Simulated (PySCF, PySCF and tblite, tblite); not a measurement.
# C₄H₁₀OSSi: a path driven as ring inversion, and NMR exchange

How fast is ring inversion in C₄H₁₀OSSi (`O=[S@@]1CCC[SiH2]C1`), and when do the exchanging lines merge?

Programs: PySCF 2.14.0 with density-fitted response routines of our own, and tblite 0.8.0. All values are computed, except where a source is named. Atoms count from 0 throughout.

### 1 The starting structure

17 atoms, charge 0, multiplicity 1; geometry from: force field or distance geometry start.

Bonds of the start (Å): C2–C3 1.54, C2–H7 1.09, C2–H8 1.10, C3–C4 1.53, C3–H10 1.09, C3–H9 1.11, C4–H11 1.10, C4–H12 1.10, C4–Si5 1.88, C6–H15 1.11, C6–H16 1.09, O0–S1 1.48, S1–C2 1.82, S1–C6 1.82, Si5–C6 1.85, Si5–H13 1.49, Si5–H14 1.48.

### 2 GFN2-xTB relaxation, start minimum

The job: settings as JSON, then the geometry in Å.

```
{"job": {"xc": "GFN2-xTB", "basis": "xTB", "kind": "relax"}, "charge": 0, "multiplicity": 1}
O      0.803300    -0.758100    -2.308600
S      1.148000    -1.249500    -0.950500
C     -0.372700    -1.596400    -0.012800
C     -1.424100    -0.472300    -0.145100
C     -1.052700     0.787300     0.645700
Si     0.594900     1.529500     0.138900
C      1.794900     0.130500     0.046700
H     -0.118000    -1.792700     1.032400
H     -0.787000    -2.517500    -0.441800
H     -2.379700    -0.853300     0.266200
H     -1.605800    -0.239900    -1.193600
H     -1.842200     1.536400     0.506400
H     -1.021700     0.555700     1.718800
H      1.031700     2.508600     1.172200
H      0.466600     2.266800    -1.143400
H      2.016900    -0.266500     1.058200
H      2.740700     0.443400    -0.399400
```

Run with:

```sh
> OMP_NUM_THREADS=1 python ens_run.py task.json out
```

One launch serves the whole session.

The log of the run:

```text
step      E/eV     max force
  0    -617.08195    1.759
  1    -617.19286    0.967
  2    -617.22283    0.419
  3    -617.23294    0.229
  4    -617.24075    0.272
  5    -617.24591    0.248
  6    -617.24950    0.150
  7    -617.25229    0.150
  8    -617.25538    0.146
  9    -617.25870    0.183
 10    -617.26177    0.150
 11    -617.26445    0.139
 12    -617.26716    0.128
 13    -617.27019    0.127
 14    -617.27321    0.124
 15    -617.27572    0.141
 16    -617.27780    0.148
 17    -617.27997    0.119
 18    -617.28225    0.116
 19    -617.28388    0.083
 20    -617.28469    0.065
 21    -617.28515    0.055
 22    -617.28559    0.052
 23    -617.28599    0.052
 24    -617.28623    0.029
 25    -617.28640    0.033
 26    -617.28657    0.039
 27    -617.28679    0.041
 28    -617.28696    0.032
 29    -617.28705    0.024
 30    -617.28711    0.021
 31    -617.28717    0.019
 32    -617.28724    0.023
 33    -617.28729    0.015
 34    -617.28732    0.013
 35    -617.28736    0.017
 36    -617.28741    0.021
 37    -617.28746    0.020
 38    -617.28750    0.012
 39    -617.28752    0.012
 40    -617.28754    0.013
 41    -617.28756    0.016
 42    -617.28758    0.012
 43    -617.28760    0.013
 44    -617.28762    0.012
 45    -617.28763    0.010
 46    -617.28765    0.010
 47    -617.28766    0.006
 48    -617.28767    0.007
 49    -617.28768    0.008
 50    -617.28769    0.013
 51    -617.28771    0.013
 52    -617.28772    0.008
 53    -617.28773    0.006
 54    -617.28774    0.007
 55    -617.28775    0.010
 56    -617.28776    0.008
 57    -617.28777    0.006
 58    -617.28777    0.004
 59    -617.28777    0.004
 60    -617.28778    0.003
```

The energy fell by 0.206 eV, and the atoms moved 0.10 Å (root mean square).

### 3 Relaxed scan, ring torsion 3 driven

The job: settings as JSON, then the geometry in Å.

```
{"job": {"xc": "GFN2-xTB", "basis": "xTB", "coordinate": [["t", [3, 4, 5, 6], 1.0]], "kind": "drive"}, "charge": 0, "multiplicity": 1}
O      0.647356    -0.537413    -2.204386
S      1.135605    -1.223913    -1.003847
C     -0.380263    -1.571690     0.019153
C     -1.416329    -0.479072    -0.146017
C     -1.076835     0.774214     0.658433
Si     0.576367     1.544116     0.113602
C      1.811643     0.099030     0.074778
H     -0.054559    -1.697236     1.049551
H     -0.758224    -2.523558    -0.355111
H     -2.396200    -0.862624     0.154186
H     -1.468284    -0.231170    -1.210052
H     -1.881543     1.500137     0.538006
H     -1.048834     0.518798     1.720938
H      1.048829     2.510122     1.113822
H      0.480198     2.156417    -1.207443
H      2.012391    -0.352455     1.042540
H      2.761684     0.388329    -0.368063
```

The log of the run:

```text
point  coordinate     E/eV
  0    -35.300     -617.26189
  1    -21.500     -617.21046
  2     -7.500     -617.15502
  3      6.600     -617.10884
  4     20.800     -617.08119
  5     34.900     -617.07245
  6     49.100     -617.10019
```

The highest point is number 5, 4.4 kcal/mol above the first.

### 4 Relaxed scan, ring torsion 0 driven

The job: settings as JSON, then the geometry in Å.

```
{"job": {"xc": "GFN2-xTB", "basis": "xTB", "coordinate": [["t", [6, 1, 2, 3], 1.0]], "kind": "drive"}, "charge": 0, "multiplicity": 1}
O      0.240635    -0.532479    -2.270074
S      0.984137    -1.139547    -1.164825
C     -0.249492    -1.518350     0.173834
C     -1.457248    -0.592820     0.155475
C     -1.111031     0.889843    -0.028577
Si     0.592389     1.369209     0.650887
C      1.822777     0.232235    -0.256790
H      0.302423    -1.458872     1.109900
H     -0.560540    -2.551568     0.015679
H     -1.999053    -0.732225     1.095285
H     -2.118663    -0.904203    -0.655912
H     -1.099019     1.107752    -1.098148
H     -1.904099     1.499677     0.403904
H      0.696344     1.102871     2.094039
H      0.899461     2.769908     0.357773
H      2.525028    -0.264257     0.408489
H      2.397439     0.762214    -1.012431
```

The log of the run:

```text
point  coordinate     E/eV
  0     69.800     -617.07125
  1     56.100     -617.04426
  2     42.500     -617.14891
  3     29.900     -617.16580
  4     17.000     -617.15319
  5      3.900     -617.13429
  6     -9.300     -617.12849
  7    -22.300     -617.12348
  8    -35.400     -617.12363
  9    -48.200     -617.10200
 10    -61.200     -617.06471
 11    -74.400     -617.02772
```

The highest point is number 11, 1.0 kcal/mol above the first.

### 5 Relaxed scan, ring torsion 4 driven

The job: settings as JSON, then the geometry in Å.

```
{"job": {"xc": "GFN2-xTB", "basis": "xTB", "coordinate": [["t", [4, 5, 6, 1], 1.0]], "kind": "drive"}, "charge": 0, "multiplicity": 1}
O      1.732139    -0.712313    -2.031897
S      1.449737    -1.198356    -0.678851
C     -0.411092    -1.389159    -0.634343
C     -1.126051    -0.783190     0.558926
C     -1.292523     0.731227     0.418764
Si     0.358269     1.591808    -0.006610
C      1.647725     0.268631     0.417267
H     -0.563530    -2.468778    -0.670828
H     -0.760494    -0.955189    -1.570459
H     -0.579967    -1.021578     1.474265
H     -2.113213    -1.248096     0.647826
H     -2.029743     0.932365    -0.359929
H     -1.711119     1.128967     1.343753
H      0.590307     2.771200     0.834518
H      0.444504     1.934686    -1.424217
H      1.588414    -0.094810     1.439799
H      2.665725     0.604159     0.236699
```

The log of the run:

```text
point  coordinate     E/eV
  0     51.300     -617.10976
  1     38.200     -617.07100
  2     24.800     -617.03680
  3     11.300     -617.04341
  4     -2.100     -617.05731
  5    -15.500     -617.09037
  6    -28.800     -617.13294
  7    -41.800     -617.17113
  8    -54.700     -617.18568
```

The highest point is number 2, 1.7 kcal/mol above the first.

### 6 Nudged elastic band, leg 2

The job: settings as JSON, then the geometry in Å.

```
{"job": {"xc": "GFN2-xTB", "basis": "xTB", "kind": "neb"}, "charge": 0, "multiplicity": 1}
O      0.240635    -0.532479    -2.270074
S      0.984137    -1.139547    -1.164825
C     -0.249492    -1.518350     0.173834
C     -1.457248    -0.592820     0.155475
C     -1.111031     0.889843    -0.028577
Si     0.592389     1.369209     0.650887
C      1.822777     0.232235    -0.256790
H      0.302423    -1.458872     1.109900
H     -0.560540    -2.551568     0.015679
H     -1.999053    -0.732225     1.095285
H     -2.118663    -0.904203    -0.655912
H     -1.099019     1.107752    -1.098148
H     -1.904099     1.499677     0.403904
H      0.696344     1.102871     2.094039
H      0.899461     2.769908     0.357773
H      2.525028    -0.264257     0.408489
H      2.397439     0.762214    -1.012431
```

The log of the run:

```text
image   E - E0 / eV
  0       0.0000
  1       0.0257
  2       0.0624
  3       0.0564
  4       0.0141
  5      -0.0374
  6      -0.0613
```

The highest point is number 2, 1.4 kcal/mol above the first.

### 7 Saddle search, leg 2

The job: settings as JSON, then the geometry in Å.

```
{"job": {"xc": "GFN2-xTB", "basis": "xTB", "kind": "saddle"}, "charge": 0, "multiplicity": 1}
O      0.424098    -0.451394    -2.312226
S      1.049779    -1.093311    -1.155154
C     -0.303214    -1.583466     0.027258
C     -1.408009    -0.570766     0.343103
C     -1.103127     0.858767    -0.109458
Si     0.550379     1.444420     0.601383
C      1.825549     0.256235    -0.161871
H      0.236278    -1.894168     0.920387
H     -0.726093    -2.472702    -0.441424
H     -1.579208    -0.567639     1.423709
H     -2.335616    -0.898168    -0.131570
H     -1.058207     0.879257    -1.198749
H     -1.930363     1.503369     0.186997
H      0.564858     1.242483     2.058630
H      0.861948     2.829788     0.250659
H      2.453978    -0.244937     0.569302
H      2.476969     0.762231    -0.870977
```

The log of the run:

```text
step      E/eV     max force
  0    -617.04580   0.0478
  1    -617.05196   0.0885
  2    -617.04848   0.0370
  3    -617.05184   0.0459
  4    -617.05411   0.0465
  5    -617.05554   0.0511
  6    -617.05641   0.0313
  7    -617.05620   0.0638
  8    -617.05661   0.0132
  9    -617.05649   0.0201
 10    -617.05590   0.0177
 11    -617.05562   0.0132
 12    -617.05563   0.0017
lowest wavenumbers (cm-1): -98.5 118.8 200.4 214.2 252.4 317.8
```

Point group C1; 1 imaginary mode, 98i cm⁻¹, carried by C3, C2, H7, H10. Steps downhill from it reached both ends.

### 8 Nudged elastic band, leg 3

The job: settings as JSON, then the geometry in Å.

```
{"job": {"xc": "GFN2-xTB", "basis": "xTB", "kind": "neb"}, "charge": 0, "multiplicity": 1}
O      0.806916     0.018846    -2.154652
S      1.213775    -0.934272    -1.111219
C     -0.365109    -1.594590    -0.379627
C     -1.134046    -0.682373     0.562300
C     -1.213809     0.755549     0.045377
Si     0.484142     1.607026     0.181038
C      1.707322     0.146408     0.271950
H     -0.087069    -2.527464     0.110973
H     -0.962900    -1.825577    -1.261963
H     -0.674851    -0.692081     1.554183
H     -2.142556    -1.094450     0.673781
H     -1.552404     0.741708    -0.990329
H     -1.965045     1.300696     0.616864
H      0.598831     2.303443     1.472966
H      0.791215     2.505744    -0.921647
H      1.696487    -0.426746     1.193511
H      2.731373     0.448624     0.070185
```

The log of the run:

```text
image   E - E0 / eV
  0       0.0000
  1       0.0307
  2       0.0393
  3       0.0582
  4       0.1802
  5       0.0661
  6       0.0386
```

The run did not converge, so its numbers are no properties of the molecule.

### 9 Saddle search, leg 3

The job: settings as JSON, then the geometry in Å.

```
{"job": {"xc": "GFN2-xTB", "basis": "xTB", "kind": "saddle"}, "charge": 0, "multiplicity": 1}
O      2.195208    -1.861603    -1.132829
S      1.347164    -1.390165    -0.035627
C     -0.366326    -1.246604    -0.734591
C     -1.285809    -0.830194     0.398809
C     -1.333021     0.688836     0.603190
Si     0.260540     1.608019     0.092043
C      1.737444     0.413526     0.132554
H     -0.598320    -2.250884    -1.091843
H     -0.375819    -0.564991    -1.581429
H     -0.919921    -1.309038     1.310839
H     -2.295951    -1.207596     0.222838
H     -2.157869     1.103473     0.022162
H     -1.573199     0.896481     1.645993
H      0.529127     2.715663     1.014998
H      0.112697     2.121792    -1.278078
H      2.278278     0.486913     1.074791
H      2.445775     0.626371    -0.663821
```

The log of the run:

```text
step      E/eV     max force
  0    -617.02772   0.1029
  1    -617.02910   0.0857
  2    -617.02890   0.1691
  3    -617.03046   0.0282
  4    -617.03249   0.0401
  5    -617.03547   0.0550
  6    -617.03829   0.0211
  7    -617.04107   0.0787
  8    -617.03953   0.0135
  9    -617.04112   0.0202
 10    -617.04238   0.0229
 11    -617.04329   0.0121
 12    -617.04378   0.0399
 13    -617.04362   0.0045
 14    -617.04384   0.0121
 15    -617.04387   0.0037
lowest wavenumbers (cm-1): -86.9 71.4 196.9 253.7 280.4 299.0
```

Point group C1; 1 imaginary mode, 87i cm⁻¹, carried by C6, Si5, O0, H15. It was not shown to link both ends.

### 10 Saddle search, leg 3

The job: settings as JSON, then the geometry in Å.

```
{"job": {"xc": "GFN2-xTB", "basis": "xTB", "kind": "saddle"}, "charge": 0, "multiplicity": 1}
O      2.052236    -1.078819    -1.742766
S      1.467419    -1.268692    -0.415417
C     -0.372584    -1.281691    -0.735050
C     -1.239998    -0.817178     0.421636
C     -1.178038     0.697218     0.704348
Si     0.286028     1.548988    -0.174902
C      1.633451     0.365658     0.432058
H     -0.582931    -2.326740    -0.970122
H     -0.529921    -0.695248    -1.638028
H     -0.948280    -1.380162     1.311270
H     -2.272723    -1.096718     0.195966
H     -2.127337     1.165233     0.450703
H     -1.051622     0.849571     1.778728
H      0.495373     2.922793     0.285536
H      0.179994     1.554346    -1.635875
H      1.535690     0.159148     1.496284
H      2.653243     0.682293     0.235629
```

The log of the run:

```text
step      E/eV     max force
  0    -616.98926   0.0970
  1    -617.00246   0.0902
  2    -617.00605   0.2112
  3    -617.00505   0.0587
  4    -617.00660   0.0597
  5    -617.00707   0.0921
  6    -617.00674   0.0666
  7    -617.00603   0.1297
  8    -617.00664   0.0410
  9    -617.00647   0.0467
 10    -617.00638   0.0551
 11    -617.00616   0.0404
 12    -617.00582   0.0791
 13    -617.00609   0.0325
 14    -617.00599   0.0308
 15    -617.00591   0.0495
 16    -617.00578   0.0414
 17    -617.00561   0.0925
 18    -617.00577   0.0238
 19    -617.00580   0.0326
 20    -617.00592   0.0394
 21    -617.00609   0.0285
 22    -617.00640   0.0582
 23    -617.00623   0.0155
 24    -617.00647   0.0203
 25    -617.00678   0.0249
 26    -617.00713   0.0184
 27    -617.00772   0.0362
 28    -617.00845   0.0466
 29    -617.00964   0.0386
 30    -617.01103   0.0407
 31    -617.01211   0.0241
 32    -617.01276   0.0700
 33    -617.01256   0.0071
 34    -617.01297   0.0221
 35    -617.01276   0.0040
lowest wavenumbers (cm-1): -95.1 42.9 177.2 252.0 271.7 298.3
```

Point group C1; 1 imaginary mode, 95i cm⁻¹, carried by C4, H12, H11, C3. It was not shown to link both ends.

### 11 Nudged elastic band, leg 4

The job: settings as JSON, then the geometry in Å.

```
{"job": {"xc": "GFN2-xTB", "basis": "xTB", "kind": "neb"}, "charge": 0, "multiplicity": 1}
O      1.732139    -0.712313    -2.031897
S      1.449737    -1.198356    -0.678851
C     -0.411092    -1.389159    -0.634343
C     -1.126051    -0.783190     0.558926
C     -1.292523     0.731227     0.418764
Si     0.358269     1.591808    -0.006610
C      1.647725     0.268631     0.417267
H     -0.563530    -2.468778    -0.670828
H     -0.760494    -0.955189    -1.570459
H     -0.579967    -1.021578     1.474265
H     -2.113213    -1.248096     0.647826
H     -2.029743     0.932365    -0.359929
H     -1.711119     1.128967     1.343753
H      0.590307     2.771200     0.834518
H      0.444504     1.934686    -1.424217
H      1.588414    -0.094810     1.439799
H      2.665725     0.604159     0.236699
```

The log of the run:

```text
image   E - E0 / eV
  0       0.0000
  1       0.0484
  2       0.1053
  3       0.0874
  4       0.0395
  5      -0.0292
  6      -0.0565
```

The highest point is number 2, 2.4 kcal/mol above the first.

### 12 Saddle search, leg 4

The job: settings as JSON, then the geometry in Å.

```
{"job": {"xc": "GFN2-xTB", "basis": "xTB", "kind": "saddle"}, "charge": 0, "multiplicity": 1}
O      1.947974    -1.507032    -1.723779
S      1.421349    -1.394751    -0.361488
C     -0.421477    -1.407848    -0.598209
C     -1.194293    -0.769507     0.540272
C     -1.356412     0.732680     0.321448
Si     0.316442     1.641000     0.232208
C      1.729178     0.366859     0.153826
H     -0.651057    -2.470767    -0.689404
H     -0.622017    -0.931097    -1.556798
H     -0.679286    -0.964859     1.484622
H     -2.183020    -1.232590     0.607626
H     -1.900074     0.884338    -0.612677
H     -1.986208     1.147260     1.109151
H      0.527077     2.425735     1.455282
H      0.350886     2.512005    -0.947296
H      2.207469     0.264273     1.127764
H      2.493467     0.704301    -0.542548
```

The log of the run:

```text
step      E/eV     max force
  0    -617.02561   0.0522
  1    -617.02897   0.0974
  2    -617.02746   0.0300
  3    -617.02904   0.0447
  4    -617.03060   0.0792
  5    -617.03217   0.0956
  6    -617.03393   0.0739
  7    -617.03788   0.1122
  8    -617.04110   0.0831
  9    -617.04303   0.0911
 10    -617.04369   0.0239
 11    -617.04387   0.0128
 12    -617.04387   0.0000
lowest wavenumbers (cm-1): -87.2 70.8 196.8 253.6 280.4 299.0
```

Point group C1; 1 imaginary mode, 87i cm⁻¹, carried by C6, Si5, H15, O0. Steps downhill from it reached both ends.

### 13 Shieldings, start: PBE0/pcSseg-1

The job: settings as JSON, then the geometry in Å.

```
{"job": {"kind": "nmr", "xc": "PBE0", "basis": "pcSseg-1", "pop": false}, "charge": 0, "multiplicity": 1}
O      0.647356    -0.537413    -2.204386
S      1.135605    -1.223913    -1.003847
C     -0.380263    -1.571690     0.019153
C     -1.416329    -0.479072    -0.146017
C     -1.076835     0.774214     0.658433
Si     0.576367     1.544116     0.113602
C      1.811643     0.099030     0.074778
H     -0.054559    -1.697236     1.049551
H     -0.758224    -2.523558    -0.355111
H     -2.396200    -0.862624     0.154186
H     -1.468284    -0.231170    -1.210052
H     -1.881543     1.500137     0.538006
H     -1.048834     0.518798     1.720938
H      1.048829     2.510122     1.113822
H      0.480198     2.156417    -1.207443
H      2.012391    -0.352455     1.042540
H      2.761684     0.388329    -0.368063
```

The log of the run:

```text
coarse grid: 14880 points
cycle   1  E = -920.5086276253  dE =  1.027e+00  |g| = 9.004e-01  |ddm| = 3.834e+00
cycle   2  E = -919.8343406498  dE =  6.743e-01  |g| = 2.005e+00  |ddm| = 3.998e+00
cycle   3  E = -920.6550015890  dE = -8.207e-01  |g| = 2.575e-01  |ddm| = 3.417e+00
cycle   4  E = -920.6685439707  dE = -1.354e-02  |g| = 1.111e-01  |ddm| = 3.697e-01
cycle   5  E = -920.6715539353  dE = -3.010e-03  |g| = 1.632e-02  |ddm| = 1.259e-01
cycle   6  E = -920.6716164731  dE = -6.254e-05  |g| = 3.762e-03  |ddm| = 2.388e-02
cycle   7  E = -920.6716198904  dE = -3.417e-06  |g| = 1.059e-03  |ddm| = 5.621e-03
final grid: 133432 points
cycle   8  E = -920.7261102506  dE = -2.794e-05  |g| = 1.108e-02  |ddm| = 3.168e-02
cycle   9  E = -920.7260607258  dE =  4.952e-05  |g| = 1.862e-02  |ddm| = 3.048e-02
cycle  10  E = -920.7261369757  dE = -7.625e-05  |g| = 2.809e-03  |ddm| = 2.201e-02
cycle  11  E = -920.7261385187  dE = -1.543e-06  |g| = 3.098e-04  |ddm| = 2.858e-03
cycle  12  E = -920.7261385422  dE = -2.352e-08  |g| = 7.580e-05  |ddm| = 4.639e-04
cycle  13  E = -920.7261385435  dE = -1.305e-09  |g| = 2.230e-05  |ddm| = 1.015e-04
cycle  14  E = -920.7261385436  dE = -1.007e-10  |g| = 7.164e-06  |ddm| = 2.404e-05
converged SCF energy = -920.7261385436

GIAO shielding tensors (ppm)
atom      isotropic    diamagn.    paramagn.     s11        s22        s33       span
  0 O      289.377     399.934    -110.557     54.801    325.600    487.731    432.930
  1 S      218.562    1052.522    -833.959     60.385    142.846    452.456    392.071
  2 C      131.318     254.945    -123.627    109.233    128.889    155.832     46.598
  3 C      173.853     247.640     -73.787    158.614    168.218    194.727     36.112
  4 C      175.903     251.424     -75.521    158.469    182.417    186.822     28.354
  5 Si     406.164     879.350    -473.186    378.401    392.440    447.653     69.252
  6 C      147.792     258.845    -111.053    114.223    141.920    187.233     73.010
  7 H       30.006      32.729      -2.723     27.714     28.180     34.125      6.412
  8 H       29.037      30.860      -1.823     24.305     27.473     35.331     11.026
  9 H       29.898      29.926      -0.028     23.285     27.826     38.583     15.298
 10 H       28.709      30.719      -2.010     24.780     28.055     33.292      8.512
 11 H       30.793      29.909       0.885     25.949     27.794     38.637     12.688
 12 H       31.036      31.192      -0.156     26.975     28.857     37.278     10.303
 13 H       27.684      28.561      -0.877     24.115     25.209     33.729      9.614
 14 H       26.907      28.761      -1.854     23.617     25.318     31.786      8.169
 15 H       30.357      32.289      -1.932     27.122     27.677     36.272      9.150
 16 H       29.460      30.415      -0.955     26.109     27.404     34.868      8.759
```

It took 13 s on 1 thread of AMD EPYC 9R45, shared host; peak memory 0.85 GiB.

Key values: HOMO -6.57 eV, LUMO 0.58 eV; dipole 3.49 D.

(Continued in part 2 of 4.)
